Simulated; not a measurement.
**CH2AlFOS: geometry optimisation, by script**

The task is a geometry optimisation, for CH2AlFOS. SMILES: F[C]1(S)[O][AlH]1.

Computed with an electronic-structure code, driven from Python. Level of theory: B3LYP/cc-pVDZ.

**1. The system**

Bond lengths: F1–C2 1.437 Å, C2–S3 1.810 Å, C2–O4 1.348 Å, C2–Al5 1.930 Å, O4–Al5 1.806 Å, S3–H6 1.441 Å, Al5–H7 1.611 Å. Angles: F1–C2–S3 117.0°, F1–C2–O4 113.7°, F1–C2–Al5 119.2°, S3–C2–O4 111.8°, S3–C2–Al5 118.8°, O4–C2–Al5 64.0°, C2–S3–H6 91.8°, C2–O4–Al5 73.8°, C2–Al5–O4 42.1°, C2–Al5–H7 135.3°, O4–Al5–H7 154.1°.

No structure file is read: the coordinates are typed or built in the script.

**2. The script**

File ch2alfos.py:

```python
"""Relax the CH2AlFOS molecule."""

import itertools
import logging
import sys
import warnings

import dft
from ase.data import atomic_numbers, covalent_radii
import numpy as np

logging.basicConfig(stream=sys.stdout, format="%(name)s: %(message)s")
log = logging.getLogger("dft_job")
log.setLevel(logging.INFO)

BASIS = "cc-pVDZ"
XC = "B3LYP"


def main() -> None:
    warnings.simplefilter("ignore", dft.DeckWarning)

    geometry_ang = [
        ("F", [0.082, -1.8748, 0.4975]),
        ("C", [-0.3013, -0.5225, 0.1976]),
        ("S", [-0.5182, 0.6013, 1.5996]),
        ("O", [-1.3201, -0.4295, -0.6805]),
        ("Al", [0.1357, 0.2205, -1.5289]),
        ("H", [0.8842, 0.5379, 1.926]),
        ("H", [1.0989, 1.3991, -2.057]),
    ]
    molecule = dft.Crystal.molecule()
    for symbol, xyz in geometry_ang:
        molecule = molecule.atom(symbol, xyz)

    calculation = molecule.calculation().basis(gaussian=BASIS).functional(XC)
    symbols = [site.symbol for site in molecule.cartesian_sites]
    start = np.array([site.position_ang for site in molecule.cartesian_sites], dtype=float)
    def progress(event):
        if event["event"] == "relax_step":
            row = event["data"]
            log.info(f"step {row['step']:3d}  E = {row['lagrangian_ev']:.6f} eV  largest force component {row['allowed_force_max_ev_ang']:.4f} eV/A")


    summary = calculation.relax(force_tolerance=0.005).session().plan().execute(on_event=progress).report
    end = np.array(summary["positions_ang"])

    log.info(f"E = {summary['free_energy_ev']:.6f} eV = {summary['free_energy_ev'] / 27.211386246:.7f} Ha")
    print("converged:", summary["converged"], " doubts:", summary["published_state_doubts"] or "none")

    # pairs closer than 1.2 times the sum of covalent radii, before or after
    radius = [covalent_radii[atomic_numbers[s]] for s in symbols]
    span = lambda where, i, j: np.linalg.norm(where[i] - where[j])
    bonded = [(i, j) for i, j in itertools.combinations(range(len(symbols)), 2) if min(span(start, i, j), span(end, i, j)) < 1.2 * (radius[i] + radius[j])]
    log.info("pair        before    after (A)")
    for i, j in bonded:
        print(f"{symbols[i]}{i}-{symbols[j]}{j}".ljust(10), f"{span(start, i, j):8.4f} {span(end, i, j):8.4f}")
    for first, second in list(itertools.combinations(bonded, 2)):
        shared = set(first) & set(second)
        if shared and symbols[(j := shared.pop())] != "H":
            i, k = sorted((set(first) | set(second)) - {j})
            u, v = end[i] - end[j], end[k] - end[j]
            angle = np.degrees(np.arccos(np.clip(u @ v / np.linalg.norm(u) / np.linalg.norm(v), -1, 1)))
            log.info(f"final angle {symbols[i]}{i}-{symbols[j]}{j}-{symbols[k]}{k}: {angle:.2f} deg")
    with open("ch2alfos_opt.xyz", "w") as handle:
        handle.write(f"{len(symbols)}\nrelaxed CH2AlFOS\n")
        handle.writelines(f"{s:2s} {x:11.6f} {y:11.6f} {z:11.6f}\n" for s, (x, y, z) in zip(symbols, end))


if __name__ == "__main__":
    main()
```

**3. What the engine is handed**

The engine receives this input:

```yaml
crystal:
  periodic: [false, false, false]
  atoms:
    - { symbol: F, position_ang: [0.082, -1.8748, 0.4975] }
    - { symbol: C, position_ang: [-0.3013, -0.5225, 0.1976] }
    - { symbol: S, position_ang: [-0.5182, 0.6013, 1.5996] }
    - { symbol: O, position_ang: [-1.3201, -0.4295, -0.6805] }
    - { symbol: Al, position_ang: [0.1357, 0.2205, -1.5289] }
    - { symbol: H, position_ang: [0.8842, 0.5379, 1.926] }
    - { symbol: H, position_ang: [1.0989, 1.3991, -2.057] }
basis:
  gaussian:
    orbitals: cc-pVDZ
hamiltonian:
  xc: b3lyp
relax:
  f_tol: 0.005
```

**4. Running it**

Run with:

```sh
python ch2alfos.py
```

Output:

```text
dft_job: step   1  E = -23264.761125 eV  largest force component 3.3424 eV/A
dft_job: step   2  E = -23265.339092 eV  largest force component 1.4813 eV/A
dft_job: step   3  E = -23265.585409 eV  largest force component 1.1154 eV/A
dft_job: step   4  E = -23265.675680 eV  largest force component 0.4080 eV/A
dft_job: step   5  E = -23265.712167 eV  largest force component 0.2679 eV/A
dft_job: step   6  E = -23265.726799 eV  largest force component 0.3397 eV/A
dft_job: step   7  E = -23265.736527 eV  largest force component 0.2181 eV/A
dft_job: step   8  E = -23265.740174 eV  largest force component 0.1346 eV/A
dft_job: step   9  E = -23265.740491 eV  largest force component 0.0785 eV/A
dft_job: step  10  E = -23265.739532 eV  largest force component 0.1548 eV/A
dft_job: step  11  E = -23265.740935 eV  largest force component 0.0093 eV/A
dft_job: step  12  E = -23265.740946 eV  largest force component 0.0069 eV/A
dft_job: step  13  E = -23265.740949 eV  largest force component 0.0010 eV/A
dft_job: E = -23265.741196 eV = -855.0002189 Ha
converged: True  doubts: none
dft_job: pair        before    after (A)
F0-C1        1.4372   1.3785
C1-S2        1.8099   1.8351
C1-O3        1.3482   1.4112
C1-Al4       1.9297   1.9274
S2-H5        1.4413   1.3584
O3-Al4       1.8060   1.7870
Al4-H6       1.6111   1.5724
dft_job: final angle F0-C1-S2: 109.97 deg
dft_job: final angle F0-C1-O3: 111.85 deg
dft_job: final angle F0-C1-Al4: 121.55 deg
dft_job: final angle S2-C1-O3: 110.66 deg
dft_job: final angle S2-C1-Al4: 126.84 deg
dft_job: final angle C1-S2-H5: 95.20 deg
dft_job: final angle O3-C1-Al4: 62.49 deg
dft_job: final angle C1-O3-Al4: 73.05 deg
dft_job: final angle C1-Al4-O3: 44.46 deg
dft_job: final angle C1-Al4-H6: 178.28 deg
dft_job: final angle O3-Al4-H6: 133.92 deg
```

Run time: 74 s. Hardware: 1 thread of Arm Neoverse V1, shared host; peak memory 0.26 GiB.

It wrote ch2alfos_opt.xyz:

```xyz
7
relaxed CH2AlFOS
F     0.123454   -1.701683    0.490312
C    -0.114070   -0.368749    0.231323
S    -0.550280    0.503773    1.785737
O    -1.124489   -0.193899   -0.738224
Al    0.390305    0.438502   -1.444588
H     0.579805    0.145877    2.449035
H     0.756476    1.108179   -2.819294
```

**5. The run's own record**

From the engine's report, whether the script printed it or not:

```tsv
item	value
SCF cycles in all	117
orbitals	88
total energy (eV)	-23265.74120
```

**6. Path of the relaxation**

Relaxation path:

| step | energy from step 1 (eV) | largest force component (eV/Å) |
| --- | --- | --- |
| 1 | 0.0000 | 3.3424 |
| 2 | -0.5780 | 1.4813 |
| 3 | -0.8243 | 1.1154 |
| 4 | -0.9146 | 0.4080 |
| 5 | -0.9510 | 0.2680 |
| 6 | -0.9657 | 0.3397 |
| 7 | -0.9754 | 0.2181 |
| 8 | -0.9790 | 0.1346 |
| 9 | -0.9794 | 0.0785 |
| 10 | -0.9784 | 0.1548 |
| 11 | -0.9798 | 0.0093 |
| 12 | -0.9798 | 0.0069 |
| 13 | -0.9798 | 0.0010 |

Step 1 is the start. Step 10 was tried and not accepted.

Before: Bond lengths: F1–C2 1.437 Å, C2–S3 1.810 Å, C2–O4 1.348 Å, C2–Al5 1.930 Å, O4–Al5 1.806 Å, S3–H6 1.441 Å, Al5–H7 1.611 Å. Angles: F1–C2–S3 117.0°, F1–C2–O4 113.7°, F1–C2–Al5 119.2°, S3–C2–O4 111.8°, S3–C2–Al5 118.8°, O4–C2–Al5 64.0°, C2–S3–H6 91.8°, C2–O4–Al5 73.8°, C2–Al5–O4 42.1°, C2–Al5–H7 135.3°, O4–Al5–H7 154.1°.

After: Bond lengths: F1–C2 1.378 Å, C2–S3 1.835 Å, C2–O4 1.411 Å, C2–Al5 1.927 Å, O4–Al5 1.787 Å, S3–H6 1.358 Å, Al5–H7 1.572 Å. Angles: F1–C2–S3 110.0°, F1–C2–O4 111.9°, F1–C2–Al5 121.6°, S3–C2–O4 110.7°, S3–C2–Al5 126.8°, O4–C2–Al5 62.5°, C2–S3–H6 95.2°, C2–O4–Al5 73.1°, C2–Al5–O4 44.5°, C2–Al5–H7 178.3°, O4–Al5–H7 133.9°.

**7. Results**

| quantity | value |
| --- | --- |
| total energy | -23265.7412 eV |
| dipole moment | 3.77 D |
| moves of the relaxation | 11 |
| energy gained | 0.980 eV |
| last largest force component | 0.0010 eV/Å |

The relaxation took 11 moves; the largest shift is 0.885 Å, of atom 7 (H). So large a move can change the bonding: the results belong to the relaxed structure. Notes:
- The end point is the stationary point reached from this start; no frequency run checks that it is a minimum, and the basis set is modest.
- b3lyp holds the VWN-RPA fit, as in Gaussian; the form of ORCA and Turbomole is b3lyp5.
